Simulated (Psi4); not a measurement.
# HF/3-21G run of H2Te (SMILES [TeH2])

What is the energy change on altering one bond length of H2Te at HF/3-21G? 

The results are computed with Psi4 1.11.

### Step 1. Starting point

H2Te: 3 atoms, total charge 0, spin state singlet. As SMILES, `[TeH2]`. Geometry: relaxed at PBE0-D4/def2-TZVP.

Bond lengths: Te1–H2 1.656 Å, Te1–H3 1.656 Å. Angles: H2–Te1–H3 90.4°.

### Step 2. Energy and gradient at HF/3-21G

job.json

```json
{
  "schema_name": "qcschema_input",
  "schema_version": 1,
  "molecule": {
    "schema_name": "qcschema_molecule",
    "schema_version": 2,
    "symbols": ["Te", "H", "H"],
    "geometry": [1.09415143, -0.87683292, 0.48943907, 0.47564407, 2.19057052, 0.50285612, -1.59039351, -1.43638083, -1.01723957],
    "molecular_charge": 0,
    "molecular_multiplicity": 1,
    "fix_symmetry": "c1"
  },
  "driver": "gradient",
  "model": {
    "method": "scf",
    "basis": "3-21G"
  },
  "keywords": {
    "reference": "rhf",
    "puream": true,
    "e_convergence": 1e-09,
    "d_convergence": 1e-08,
    "scf_type": "pk",
    "scf_properties": ["DIPOLE", "WIBERG_LOWDIN_INDICES", "QUADRUPOLE"]
  }
}
```

Run with:

```sh
$ psi4 --qcschema job.json -n 1 --memory 1600MB
```

stdout:

```text
[...]
  Running in c1 symmetry.
[...]
  Nuclear repulsion =   33.462251758648343
[...]
  Multiplicity = 1
[...]
  Nalpha       = 27
  Nbeta        = 27
[...]
    Number of basis functions: 35
[...]
   @RHF iter   1: -6583.68260751257822   -2.06901e+00   1.20261e-02 DIIS/ADIIS
[...]
   @RHF iter   8: -6583.83063544568085   -9.09495e-13   6.03456e-09 DIIS
[...]
    Orbital Energies [Eh]
    ---------------------
    Doubly Occupied:
       1A   -1124.009923     2A   -171.899602     3A   -160.450652
       4A   -160.450372     5A   -160.449819     6A    -35.653373
       7A    -30.721507     8A    -30.720119     9A    -30.717499
      10A    -22.393694    11A    -22.393597    12A    -22.390926
      13A    -22.389600    14A    -22.389158    15A     -6.665070
      16A     -4.888802    17A     -4.884277    18A     -4.874932
      19A     -2.077223    20A     -2.074574    21A     -2.064257
      22A     -2.059493    23A     -2.058157    24A     -0.811432
      25A     -0.515583    26A     -0.432495    27A     -0.324950
[...]
  @RHF Final Energy: -6583.83063544568085
   => Energetics <=
    Nuclear Repulsion Energy =             33.4622517586483426
    One-Electron Energy =               -9133.0636063545225625
    Two-Electron Energy =                2515.7707191501931447
    Total Energy =                      -6583.8306354456808549
[...]
 Multipole Moments:
 ------------------------------------------------------------------------------------
     Multipole            Electronic (a.u.)      Nuclear  (a.u.)        Total (a.u.)
 ------------------------------------------------------------------------------------
 L = 1.  Multiply by 2.5417464519 to convert [e a0] to [Debye]
 Dipole X            :          1.9056876           -2.1244682           -0.2187806
 Dipole Y            :         -1.3281620            1.4805271            0.1523651
 Dipole Z            :         -0.0000000            0.0000000           -0.0000000
 Magnitude           :                                                    0.2666084
 L = 2.  Multiply by 1.3450342976 to convert [e a0^2] to [Debye ang]
 Quadrupole XX       :        -31.4616663            9.6050326          -21.8566337
 Quadrupole XY       :          0.4034098            0.1816792            0.5850889
[...]
  -Total Gradient:
     Atom            X                  Y                   Z
    ------   -----------------  -----------------  -----------------
       1       -0.007470367860     0.005158769397    -0.000000000000
       2       -0.000309720859    -0.008351019050     0.000000000000
       3        0.007780088678     0.003192249654     0.000000000000
[...]
```

The result, in JSON:

```text
{
 "driver": "gradient",
 "model": {
  "method": "scf",
  "basis": "3-21G"
 },
 "success": true,
 "return_result": [-0.007470367859600924, 0.005158769396551299, -3.275292173119931e-15, -0.0003097208593787759, -0.008351019049914088, 2.8474065444124943e-15, 0.007780088677537822, 0.003192249653642995, 4.2788562871509836e-16],
 "properties": {
  "calcinfo_nbasis": 35,
  "calcinfo_nmo": 35,
  "calcinfo_nalpha": 27,
  "calcinfo_nbeta": 27,
  "calcinfo_natom": 3,
  "nuclear_repulsion_energy": 33.46225175864834,
  "return_energy": -6583.830635445681,
  "return_gradient": [-0.007470367859600924, 0.005158769396551299, -3.275292173119931e-15, -0.0003097208593787759, -0.008351019049914088, 2.8474065444124943e-15, 0.007780088677537822, 0.003192249653642995, 4.2788562871509836e-16],
  "scf_one_electron_energy": -9133.063606354523,
  "scf_two_electron_energy": 2515.770719150193,
  "scf_dipole_moment": [-0.218780564070014, 0.15236508849792862, -9.292523588771056e-15],
  "scf_total_energy": -6583.830635445681,
  "scf_total_gradient": [-0.007470367859600924, 0.005158769396551299, -3.275292173119931e-15, -0.0003097208593787759, -0.008351019049914088, 2.8474065444124943e-15, 0.007780088677537822, 0.003192249653642995, 4.2788562871509836e-16],
  "scf_iterations": 8
 }
}
```

Run time: 2.8 s. Hardware: 1 thread of AMD EPYC 7R43 (Zen 3), shared host; peak memory 0.19 GiB.

### Step 3. The distorted shape: a single-point energy at HF/3-21G

job.py

```python
import psi4

psi4.set_memory(1600000000)
psi4.set_num_threads(1)
psi4.set_output_file('psi4.out', False)

mol = psi4.geometry("""
Te     0.742645    -1.275574     0.255450
H      0.251700     1.159200     0.266100
H     -0.677955    -1.571674    -0.541850
symmetry c1
no_reorient
no_com
""")

psi4.set_options({
    'reference': 'rhf',
    'puream': True,
    'e_convergence': 1e-09,
    'd_convergence': 1e-08,
    'scf_type': 'pk',
})

e, wfn = psi4.energy("scf/3-21G", molecule=mol, return_wfn=True)
psi4.oeprop(wfn, "DIPOLE", "MAYER_INDICES", "LOWDIN_CHARGES")
print(f'total energy {e:.8f} hartree = {e * 27.211386:.5f} eV')
```

Run with:

```sh
$ python job.py
```

psi4.out:

```text
[...]
  Running in c1 symmetry.
[...]
  Nuclear repulsion =   27.874623874774862
[...]
  Multiplicity = 1
[...]
  Nalpha       = 27
  Nbeta        = 27
[...]
    Number of basis functions: 35
[...]
   @RHF iter   1: -6583.50078943135395   -2.22037e+00   1.35650e-02 DIIS/ADIIS
[...]
   @RHF iter  10: -6583.75001108919878   -1.18234e-11   1.38853e-09 DIIS
[...]
    Orbital Energies [Eh]
    ---------------------
    Doubly Occupied:
       1A   -1124.036293     2A   -171.924269     3A   -160.475570
       4A   -160.475236     5A   -160.474514     6A    -35.675792
       7A    -30.744073     8A    -30.742594     9A    -30.739279
      10A    -22.416987    11A    -22.416775    12A    -22.413546
      13A    -22.411927    14A    -22.411304    15A     -6.683240
      16A     -4.905810    17A     -4.902519    18A     -4.891942
      19A     -2.093413    20A     -2.092168    21A     -2.080428
      22A     -2.076495    23A     -2.074179    24A     -0.779449
      25A     -0.473495    26A     -0.378493    27A     -0.329922
[...]
  @RHF Final Energy: -6583.75001108919878
   => Energetics <=
    Nuclear Repulsion Energy =             27.8746238747748620
    One-Electron Energy =               -9121.0098530357754498
    Two-Electron Energy =                2509.3852180718017735
    Total Energy =                      -6583.7500110891978693
[...]
 Multipole Moments:
 ------------------------------------------------------------------------------------
     Multipole            Electronic (a.u.)      Nuclear  (a.u.)        Total (a.u.)
 ------------------------------------------------------------------------------------
 L = 1.  Multiply by 2.5417464519 to convert [e a0] to [Debye]
 Dipole X            :        -72.3267540           72.1710690           -0.1556850
 Dipole Y            :        125.9618176         -126.1247096           -0.1628919
 Dipole Z            :        -24.6829870           24.5808960           -0.1020909
 Magnitude           :                                                    0.2473745
[...]
```

On the terminal:

```text
total energy -6583.75001109 hartree = -179152.96288 eV
```

It took 2.5 s on 1 thread of AMD EPYC 7R43 (Zen 3), shared host; peak memory 0.18 GiB.

### Step 4. Summary of results

At HF/3-21G:

| quantity | value |
| --- | --- |
| first shape: total energy | -6583.83064 Eh |
| first shape: dipole moment | 0.68 D |
| first shape: HOMO energy | -8.84 eV |
| first shape: LUMO energy | 2.76 eV |
| first shape: HOMO–LUMO gap | 11.60 eV |
| first shape: largest force on an atom | 0.467 eV/Å |
| distorted shape: total energy | -6583.75001 Eh |
| distorted shape: dipole moment | 0.63 D |
| distorted shape: HOMO energy | -8.98 eV |
| distorted shape: LUMO energy | -0.21 eV |
| distorted shape: HOMO–LUMO gap | 8.77 eV |
| energy change with the Te1–H2 bond stretched from 1.656 to 2.484 Å | 2.194 eV |

One bond (distorted shape) is far stretched, which a spin-restricted single reference describes badly; a broken-symmetry solution may lie lower. With the Te1–H2 bond stretched from 1.656 to 2.484 Å the energy rises by 2.19 eV (212 kJ/mol). The first shape isn't relaxed at this level, so the change isn't measured from a minimum. A restricted reference can't describe the breaking bond well at this length. The largest force (first shape) is 0.47 eV/Å: the shape isn't a stationary point for this species at this level. Relativity is left out (first shape) although the molecule holds a heavy atom. Relativity is left out (distorted shape) although the molecule holds a heavy atom.
